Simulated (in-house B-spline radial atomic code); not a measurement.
# Lv¹⁷⁺: excited configurations

How much energy does it take to promote electrons of Lv¹⁷⁺ to other shells? Each configuration is solved by itself and compared with the reference.

Program: in-house B-spline radial atomic code version 1. Level of theory: Dirac-Hartree-Fock, average of configuration, Fermi nucleus, basis-set limit. These are calculated values, not measurements, unless marked.

## 1. Starting point

| Property | Result |
| --- | --- |
| element | livermorium (Z = 116) |
| charge | +17 |
| electrons | 99 |
| configuration | [Rn] 5f13 |
| Hamiltonian | Dirac-Coulomb |
| nucleus | Fermi, rms radius 6.123 fm |

Outer shells as boxes (Hund's rule):

[Rn] 5f13
```
[Rn] core
5f [↑↓][↑↓][↑↓][↑↓][↑↓][↑↓][↑ ]
```

The boxes only draw the lowest term's filling; these runs average over all states of the configuration.

The configuration is taken from the isoelectronic series, and need not be the lowest at this charge.

Settings, as recorded:

```ini
Z = 116
electrons = 99.0
configuration = [Rn] 5f13
hamiltonian = dirac
method = hf
spin_polarised = False
nucleus = fermi
rms_radius = 6.122588435307758
mass_number = 293
atomic_mass = 293.204583
speed_of_light = 137.035999084
```

This reference run was done before. Its total energy is -52119.289721 hartree, and its levels are (the highest eight at most):

| orbital | occupation | energy (eV) | <r> (bohr) |
| --- | --- | --- | --- |
| 5p3/2 | 4 | -900.09 | 0.5117 |
| 5d3/2 | 4 | -715.64 | 0.5359 |
| 5d5/2 | 6 | -676.02 | 0.5590 |
| 6s1/2 | 2 | -505.73 | 0.8165 |
| 5f5/2 | 5.57143 | -452.39 | 0.6128 |
| 6p1/2 | 2 | -452.04 | 0.8466 |
| 5f7/2 | 7.42857 | -443.23 | 0.6252 |
| 6p3/2 | 4 | -372.42 | 1.000 |

## 2. [Xe] 4f14 5d10 5f13 6s2 6p5 9d1

Changes to the settings of step 1:

```diff
@@ -2,3 +2,3 @@
 electrons = 99.0
-configuration = [Rn] 5f13
+configuration = [Xe] 4f14 5d10 5f13 6s2 6p5 9d1
 hamiltonian = dirac
```

From the run's result record (rounded, not every field):

```text
status: converged
iterations: 9
energy [hartree]: {"total": -52107.9853517, "kinetic": 77653.0594643, "nuclear": -146099.95136, "coulomb": 17048.3237167, "exact_exchange": -709.417173121}
breit [hartree]: {"gaunt": 102.2399, "retardation": -10.18698, "frequency_dependence": -2.973389}
qed [hartree]: {"uehling": -40.72813, "wichmann_kroll": 2.61543}
recoil [hartree]: 0.04419031
orbitals [hartree, bohr; first row names the columns]:
  - ["name", "occ", "eps", "<r>"]
  - ["1s1/2", 2.0, -7808.0601, 0.0091518]
  - ["2s1/2", 2.0, -1634.544, 0.037475]
  - ["2p1/2", 2.0, -1596.1236, 0.028698]
  - ["2p3/2", 4.0, -1106.4421, 0.042823]
  - ["3s1/2", 2.0, -455.36936, 0.099998]
  - ["3p1/2", 2.0, -435.98333, 0.092034]
  - ["3p3/2", 4.0, -316.04185, 0.11713]
  - ["3d3/2", 4.0, -285.24819, 0.099744]
  - ["3d5/2", 6.0, -265.8558, 0.10641]
  - ["4s1/2", 2.0, -143.67608, 0.21476]
  - ["4p1/2", 2.0, -133.93315, 0.20986]
  - ["4p3/2", 4.0, -99.033489, 0.25431]
  - ["4d3/2", 4.0, -83.767518, 0.24546]
  - ["4d5/2", 6.0, -78.340018, 0.25705]
  - ["5s1/2", 2.0, -48.577217, 0.42362]
  - ["5p1/2", 2.0, -44.021984, 0.42915]
  - ["5p3/2", 4.0, -33.760742, 0.51205]
  - ["4f5/2", 6.0, -58.420428, 0.23619]
  - ["4f7/2", 8.0, -56.823293, 0.24155]
  - ["5d3/2", 4.0, -26.981638, 0.53488]
  - ["5d5/2", 6.0, -25.524489, 0.55796]
  - ["5f5/2", 5.5714, -17.2924, 0.61015]
  - ["5f7/2", 7.4286, -16.9559, 0.62245]
  - ["6s1/2", 2.0, -19.127518, 0.81185]
  - ["6p1/2", 1.6667, -17.193759, 0.84132]
  - ["6p3/2", 3.3333, -14.227107, 0.99098]
  - ["9d3/2", 0.4, -3.3644651, 3.8879]
  - ["9d5/2", 0.6, -3.3102723, 3.9535]
sum_r [bohr^k]: {"-1": 1260.783, "1": 37.47288, "2": 37.03993}
energy_minus_base [hartree]: 11.3043694
```

Run time: 1.7 s. Hardware: 1 thread, shared host.

energy_minus_base is the energy less that of the reference run.

## 3. [Xe] 4f13 5d10 5f13 6s2 6p6 9f1

Changes to the settings of step 2:

```diff
@@ -2,3 +2,3 @@
 electrons = 99.0
-configuration = [Xe] 4f14 5d10 5f13 6s2 6p5 9d1
+configuration = [Xe] 4f13 5d10 5f13 6s2 6p6 9f1
 hamiltonian = dirac
```

Main fields:

```text
status: converged
iterations: 13
energy [hartree]: {"total": -52066.0682701, "kinetic": 77625.044171, "nuclear": -145914.276308, "coulomb": 16928.1465184, "exact_exchange": -704.982651921}
breit [hartree]: {"gaunt": 102.2479, "retardation": -10.19135, "frequency_dependence": -2.977527}
qed [hartree]: {"uehling": -40.73638, "wichmann_kroll": 2.615996}
recoil [hartree]: 0.04419347
orbitals [hartree, bohr; first row names the columns]:
  - ["name", "occ", "eps", "<r>"]
  - ["1s1/2", 2.0, -7809.735, 0.0091518]
  - ["2s1/2", 2.0, -1636.3609, 0.037477]
  - ["2p1/2", 2.0, -1597.9073, 0.028699]
  - ["2p3/2", 4.0, -1108.2835, 0.042825]
  - ["3s1/2", 2.0, -457.30135, 0.099989]
  - ["3p1/2", 2.0, -437.90832, 0.092027]
  - ["3p3/2", 4.0, -317.94219, 0.11709]
  - ["3d3/2", 4.0, -287.14869, 0.099714]
  - ["3d5/2", 6.0, -267.75539, 0.10637]
  - ["4s1/2", 2.0, -145.23553, 0.21436]
  - ["4p1/2", 2.0, -135.49931, 0.20942]
  - ["4p3/2", 4.0, -100.39826, 0.25354]
  - ["4d3/2", 4.0, -85.13793, 0.24455]
  - ["4d5/2", 6.0, -79.663819, 0.25602]
  - ["5s1/2", 2.0, -49.39161, 0.42115]
  - ["5p1/2", 2.0, -44.826219, 0.42598]
  - ["5p3/2", 4.0, -34.382483, 0.50734]
  - ["4f5/2", 5.5714, -57.09419, 0.22608]
  - ["4f7/2", 7.4286, -55.521767, 0.23156]
  - ["5d3/2", 4.0, -27.564324, 0.52977]
  - ["5d5/2", 6.0, -26.067298, 0.55234]
  - ["5f5/2", 5.5714, -20.628618, 0.6085]
  - ["5f7/2", 7.4286, -20.230807, 0.62023]
  - ["6s1/2", 2.0, -19.478484, 0.80572]
  - ["6p1/2", 2.0, -17.473103, 0.83393]
  - ["6p3/2", 4.0, -14.427068, 0.98251]
  - ["9f5/2", 0.42857, -2.861731, 4.42]
  - ["9f7/2", 0.57143, -2.8465506, 4.4457]
sum_r [bohr^k]: {"-1": 1259.182, "1": 38.36559, "2": 42.3707}
energy_minus_base [hartree]: 53.221451
```

It took 2 s on 1 thread, shared host.

## 4. Run with [Xe] 4f14 5d9 5f13 6s2 6p6 10f1

Changes to the settings of step 3:

```diff
@@ -2,3 +2,3 @@
 electrons = 99.0
-configuration = [Xe] 4f13 5d10 5f13 6s2 6p6 9f1
+configuration = [Xe] 4f14 5d9 5f13 6s2 6p6 10f1
 hamiltonian = dirac
```

Main fields:

```text
status: converged
iterations: 9
energy [hartree]: {"total": -52096.2158395, "kinetic": 77646.7958637, "nuclear": -146033.11729, "coulomb": 16997.6157695, "exact_exchange": -707.510182956}
breit [hartree]: {"gaunt": 102.2384, "retardation": -10.18589, "frequency_dependence": -2.975292}
qed [hartree]: {"uehling": -40.73221, "wichmann_kroll": 2.615728}
recoil [hartree]: 0.04420098
orbitals [hartree, bohr; first row names the columns]:
  - ["name", "occ", "eps", "<r>"]
  - ["1s1/2", 2.0, -7808.6758, 0.0091518]
  - ["2s1/2", 2.0, -1635.1987, 0.037475]
  - ["2p1/2", 2.0, -1596.7757, 0.028698]
  - ["2p3/2", 4.0, -1107.0961, 0.042822]
  - ["3s1/2", 2.0, -455.98713, 0.099993]
  - ["3p1/2", 2.0, -436.60693, 0.092029]
  - ["3p3/2", 4.0, -316.65187, 0.11712]
  - ["3d3/2", 4.0, -285.86336, 0.099741]
  - ["3d5/2", 6.0, -266.46743, 0.10641]
  - ["4s1/2", 2.0, -144.24782, 0.21473]
  - ["4p1/2", 2.0, -134.50465, 0.20983]
  - ["4p3/2", 4.0, -99.59549, 0.25424]
  - ["4d3/2", 4.0, -84.319812, 0.24564]
  - ["4d5/2", 6.0, -78.889146, 0.25725]
  - ["5s1/2", 2.0, -49.043863, 0.42283]
  - ["5p1/2", 2.0, -44.467058, 0.42784]
  - ["5p3/2", 4.0, -34.144373, 0.50985]
  - ["4f5/2", 6.0, -58.98329, 0.23606]
  - ["4f7/2", 8.0, -57.384776, 0.24142]
  - ["5d3/2", 3.6, -27.401801, 0.53289]
  - ["5d5/2", 5.4, -25.931128, 0.55548]
  - ["5f5/2", 5.5714, -17.643498, 0.60596]
  - ["5f7/2", 7.4286, -17.298368, 0.61789]
  - ["6s1/2", 2.0, -19.463273, 0.80859]
  - ["6p1/2", 2.0, -17.463301, 0.83712]
  - ["6p3/2", 4.0, -14.437182, 0.9855]
  - ["10f5/2", 0.42857, -2.2213054, 5.7762]
  - ["10f7/2", 0.57143, -2.210911, 5.8052]
sum_r [bohr^k]: {"-1": 1260.207, "1": 39.60273, "2": 57.86178}
energy_minus_base [hartree]: 23.0738816
```

Wall time 1.8 s (1 thread, shared host).

Radial density 4πr²n(r) and radial functions P(r) = rR(r):

| r (bohr) | 4πr²n | 5d5/2 | 5f7/2 | 10f7/2 |
| --- | --- | --- | --- | --- |
| 0.00161 | 138.6 | 0.0002 | 0.0000 | 0.0000 |
| 0.00265 | 188.5 | 0.0008 | 0.0000 | 0.0000 |
| 0.00436 | 219.8 | 0.0032 | 0.0000 | 0.0000 |
| 0.00716 | 209.7 | 0.0122 | 0.0002 | 0.0000 |
| 0.0118 | 181.1 | 0.0431 | 0.0012 | 0.0002 |
| 0.0193 | 206.7 | 0.1337 | 0.0068 | 0.0012 |
| 0.0318 | 234.1 | 0.3488 | 0.0344 | 0.0062 |
| 0.0523 | 197.0 | 0.6447 | 0.1434 | 0.0258 |
| 0.0859 | 242.8 | 0.5514 | 0.4393 | 0.0781 |
| 0.141 | 171.5 | -0.4446 | 0.8208 | 0.1398 |
| 0.232 | 176.2 | -0.8281 | 0.5096 | 0.0616 |
| 0.381 | 79.67 | 0.9437 | -0.8560 | -0.1717 |
| 0.627 | 59.04 | 1.4406 | -1.4034 | -0.0407 |
| 1.03 | 15.49 | 0.3455 | -0.5544 | 0.2556 |
| 1.69 | 0.5593 | 0.0124 | -0.0475 | -0.2986 |
| 2.78 | 0.1262 | 0.0000 | -0.0003 | 0.3546 |
| 4.58 | 0.1100 | 0.0000 | 0.0000 | -0.3368 |
| 7.52 | 0.2092 | 0.0000 | 0.0000 | 0.4606 |
| 12.4 | 1.341e-05 | 0.0000 | 0.0000 | 0.0037 |
| 20.3 | 1.168e-10 | 0.0000 | 0.0000 | 0.0000 |

Clear maxima of the radial density (full grid of the record): 0.0056, 0.032, 0.086, 0.18, 2.8, 7.5 bohr.

## 5. Run with [Rn] 5f12 8p1

Changes to the settings of step 4:

```diff
@@ -2,3 +2,3 @@
 electrons = 99.0
-configuration = [Xe] 4f14 5d9 5f13 6s2 6p6 10f1
+configuration = [Rn] 5f12 8p1
 hamiltonian = dirac
```

Main fields:

```text
status: converged
iterations: 9
energy [hartree]: {"total": -52108.3841741, "kinetic": 77660.9488536, "nuclear": -146093.389353, "coulomb": 17032.7132813, "exact_exchange": -708.656955998}
breit [hartree]: {"gaunt": 102.2783, "retardation": -10.19218, "frequency_dependence": -2.975987}
qed [hartree]: {"uehling": -40.73151, "wichmann_kroll": 2.615691}
recoil [hartree]: 0.04418782
orbitals [hartree, bohr; first row names the columns]:
  - ["name", "occ", "eps", "<r>"]
  - ["1s1/2", 2.0, -7808.1527, 0.0091518]
  - ["2s1/2", 2.0, -1634.7112, 0.037476]
  - ["2p1/2", 2.0, -1596.2765, 0.028698]
  - ["2p3/2", 4.0, -1106.6214, 0.042824]
  - ["3s1/2", 2.0, -455.59471, 0.099998]
  - ["3p1/2", 2.0, -436.20605, 0.092035]
  - ["3p3/2", 4.0, -316.26781, 0.11712]
  - ["3d3/2", 4.0, -285.46697, 0.099745]
  - ["3d5/2", 6.0, -266.077, 0.10641]
  - ["4s1/2", 2.0, -143.88992, 0.21474]
  - ["4p1/2", 2.0, -134.1483, 0.20983]
  - ["4p3/2", 4.0, -99.23869, 0.25425]
  - ["4d3/2", 4.0, -83.968788, 0.24541]
  - ["4d5/2", 6.0, -78.538983, 0.25698]
  - ["5s1/2", 2.0, -48.743752, 0.42312]
  - ["5p1/2", 2.0, -44.18241, 0.4282]
  - ["5p3/2", 4.0, -33.882708, 0.51022]
  - ["4f5/2", 6.0, -58.620278, 0.23612]
  - ["4f7/2", 8.0, -57.022101, 0.24148]
  - ["5d3/2", 4.0, -27.071382, 0.53368]
  - ["5d5/2", 6.0, -25.601872, 0.55644]
  - ["6s1/2", 2.0, -19.206591, 0.80943]
  - ["6p1/2", 2.0, -17.208664, 0.83809]
  - ["6p3/2", 4.0, -14.193627, 0.98717]
  - ["5f5/2", 5.1429, -17.380326, 0.6069]
  - ["5f7/2", 6.8571, -17.037478, 0.61891]
  - ["8p1/2", 0.33333, -5.7806848, 2.325]
  - ["8p3/2", 0.66667, -5.2429504, 2.5645]
sum_r [bohr^k]: {"-1": 1260.726, "1": 36.26061, "2": 27.11926}
energy_minus_base [hartree]: 10.9055469
```

Wall time 1.6 s (1 thread, shared host).

## 6. [Xe] 4f14 5d9 5f13 6s2 6p6 9g1

Changes to the settings of step 5:

```diff
@@ -2,3 +2,3 @@
 electrons = 99.0
-configuration = [Rn] 5f12 8p1
+configuration = [Xe] 4f14 5d9 5f13 6s2 6p6 9g1
 hamiltonian = dirac
```

Main fields:

```text
status: converged
iterations: 9
energy [hartree]: {"total": -52096.3337298, "kinetic": 77646.8805619, "nuclear": -146036.555872, "coulomb": 17000.8533066, "exact_exchange": -707.511725842}
breit [hartree]: {"gaunt": 102.2377, "retardation": -10.18578, "frequency_dependence": -2.975286}
qed [hartree]: {"uehling": -40.7322, "wichmann_kroll": 2.615727}
recoil [hartree]: 0.04420117
orbitals [hartree, bohr; first row names the columns]:
  - ["name", "occ", "eps", "<r>"]
  - ["1s1/2", 2.0, -7808.6461, 0.0091518]
  - ["2s1/2", 2.0, -1635.1688, 0.037475]
  - ["2p1/2", 2.0, -1596.7459, 0.028698]
  - ["2p3/2", 4.0, -1107.0662, 0.042822]
  - ["3s1/2", 2.0, -455.95588, 0.099993]
  - ["3p1/2", 2.0, -436.57588, 0.092029]
  - ["3p3/2", 4.0, -316.6199, 0.11712]
  - ["3d3/2", 4.0, -285.83198, 0.09974]
  - ["3d5/2", 6.0, -266.43582, 0.10641]
  - ["4s1/2", 2.0, -144.21268, 0.21473]
  - ["4p1/2", 2.0, -134.46968, 0.20983]
  - ["4p3/2", 4.0, -99.559819, 0.25423]
  - ["4d3/2", 4.0, -84.284445, 0.24563]
  - ["4d5/2", 6.0, -78.85365, 0.25725]
  - ["5s1/2", 2.0, -49.008464, 0.42284]
  - ["5p1/2", 2.0, -44.431786, 0.42786]
  - ["5p3/2", 4.0, -34.110283, 0.50988]
  - ["4f5/2", 6.0, -58.94831, 0.23606]
  - ["4f7/2", 8.0, -57.349702, 0.24142]
  - ["5d3/2", 3.6, -27.368113, 0.53293]
  - ["5d5/2", 5.4, -25.897747, 0.55553]
  - ["5f5/2", 5.5714, -17.610743, 0.60606]
  - ["5f7/2", 7.4286, -17.26574, 0.618]
  - ["6s1/2", 2.0, -19.43257, 0.8087]
  - ["6p1/2", 2.0, -17.43292, 0.83725]
  - ["6p3/2", 4.0, -14.40821, 0.98573]
  - ["9g7/2", 0.44444, -2.3349868, 5.2091]
  - ["9g9/2", 0.55556, -2.3320523, 5.2165]
sum_r [bohr^k]: {"-1": 1260.236, "1": 39.02646, "2": 51.11068}
energy_minus_base [hartree]: 22.9559913
```

Run time: 3.2 s. Hardware: 1 thread, shared host.

## 7. The excitation energies

| net move | configuration | energy above the reference (eV) | largest <r> (bohr) |
| --- | --- | --- | --- |
| 5f → 8p | [Rn] 5f12 8p1 | 296.76 | 2.56 |
| 6p → 9d | [Xe] 4f14 5d10 5f13 6s2 6p5 9d1 | 307.61 | 3.95 |
| 5d → 9g | [Xe] 4f14 5d9 5f13 6s2 6p6 9g1 | 624.66 | 5.22 |
| 5d → 10f | [Xe] 4f14 5d9 5f13 6s2 6p6 10f1 | 627.87 | 5.81 |
| 4f → 9f | [Xe] 4f13 5d10 5f13 6s2 6p6 9f1 | 1448.23 | 4.45 |

Quantum defects of the promoted electron, δ = n − ζ/√(−2ε) with ζ = 18 and ε its orbital energy in hartree:

| promotion | δ |
| --- | --- |
| 5f → 8p | 2.534 |
| 6p → 9d | 2.027 |
| 5d → 9g | 0.668 |
| 5d → 10f | 1.449 |
| 4f → 9f | 1.465 |

The energies run from 296.76 eV (5f → 8p) to 1448.23 eV (4f → 9f). Koopmans' estimate of the ionisation threshold is 372.42 eV; 3 configurations exceed it and could autoionise. Two partly filled shells share a symmetry and can mix in the average, which may lower the energy, for: 5d → 10f; 4f → 9f. These are averages over configurations, without correlation, not spectroscopic levels.
